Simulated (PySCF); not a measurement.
# [SiCl3]+ (SMILES Cl[Si+](Cl)Cl) at B3LYP/STO-3G

What is the energy change on altering one bond length of [SiCl3]+ at B3LYP/STO-3G? 

The calculation is run with PySCF 2.14.0.

8 further runs of the same task are left out: 1 that didn't finish, 7 set aside as unsound or not needed.

## 1. The system as given

[SiCl3]+: 4 atoms, total charge +1, spin state singlet. SMILES: `Cl[Si+](Cl)Cl`. Geometry: relaxed at PBE0-D4/def2-TZVP.

Bond lengths: Cl1–Si2 1.947 Å, Si2–Cl3 1.947 Å, Si2–Cl4 1.947 Å. Angles: Cl1–Si2–Cl3 120.0°, Cl1–Si2–Cl4 120.0°, Cl3–Si2–Cl4 120.0°.

## 2. The energy at B3LYP/STO-3G

The input, start.xyz:

```xyz
4
Cl3Si
Cl    -1.556000    -0.622300     0.990900
Si     0.000000    -0.000100    -0.000100
Cl     1.772000    -0.669600     0.449500
Cl    -0.216000     1.292000    -1.440300
```

The input, job.py:

```python
from pyscf import gto, dft

system = gto.Mole()
system.atom = 'start.xyz'
system.verbose = 3
system.basis = 'sto-3g'
system.charge = 1
system.max_memory = 1860
system.build()

mf = dft.RKS(system)
mf.xc = 'b3lyp'
mf.conv_tol = 1e-10
mf.grids.level = 5
mf.kernel()
if not mf.converged:
    mf = mf.newton().run(mf.mo_coeff, mf.mo_occ)

etot = mf.e_tot
print('E(%s) = %.9f' % ('B3LYP', etot))
```

The run is started by

```bash
OMP_NUM_THREADS=1 python job.py
```

What it wrote:

```text
converged SCF energy = -1651.4955045922
E(B3LYP) = -1651.495504592
```

Wall time 4.8 s (1 thread of Arm Neoverse V1, shared host); peak memory 0.27 GiB.

## 3. The distorted shape

The input, run.py:

```python
from pyscf import gto, dft

system = gto.M(
    atom='Cl -1.448003 -1.268333 1.710982; Si 0.107997 -0.646133 0.719982; Cl 1.879997 -1.315633 1.169582; Cl -0.216000 1.292000 -1.440300',
    basis='sto-3g',
    verbose=3,
    max_memory=1860,
    charge=1,
)

mf = dft.RKS(system, xc='b3lyp')
mf.grids.level = 5
mf.conv_tol = 1e-10
mf.kernel()
if not mf.converged:
    mf = mf.newton().run(mf.mo_coeff, mf.mo_occ)

etot = mf.e_tot
print('E = %.10f Eh' % etot)
```

The run is started by

```bash
OMP_NUM_THREADS=1 python run.py
```

What it wrote:

```text
converged SCF energy = -1651.39524813131
E = -1651.3952481313 Eh
```

Run time: 7.2 s. Hardware: 1 thread of Arm Neoverse V1, shared host; peak memory 0.27 GiB.

## 4. Outcome

Level: B3LYP/STO-3G.

| quantity | value |
| --- | --- |
| first shape: total energy | -1651.49550 Eh |
| first shape: HOMO energy | -14.82 eV |
| first shape: LUMO energy | -8.19 eV |
| first shape: HOMO–LUMO gap | 6.63 eV |
| distorted shape: total energy | -1651.39525 Eh |
| distorted shape: HOMO energy | -12.51 eV |
| distorted shape: LUMO energy | -10.45 eV |
| distorted shape: HOMO–LUMO gap | 2.06 eV |
| energy change with the Si2–Cl4 bond stretched from 1.947 to 2.920 Å | 2.728 eV |

With the Si2–Cl4 bond stretched from 1.947 to 2.920 Å the energy rises by 2.73 eV (263 kJ/mol). The first shape isn't relaxed at this level, so the change isn't measured from a minimum. The minimal basis adds a large error of its own. Mulliken charges (first shape) run from -0.02 on Cl1 to +1.07 on Si2.
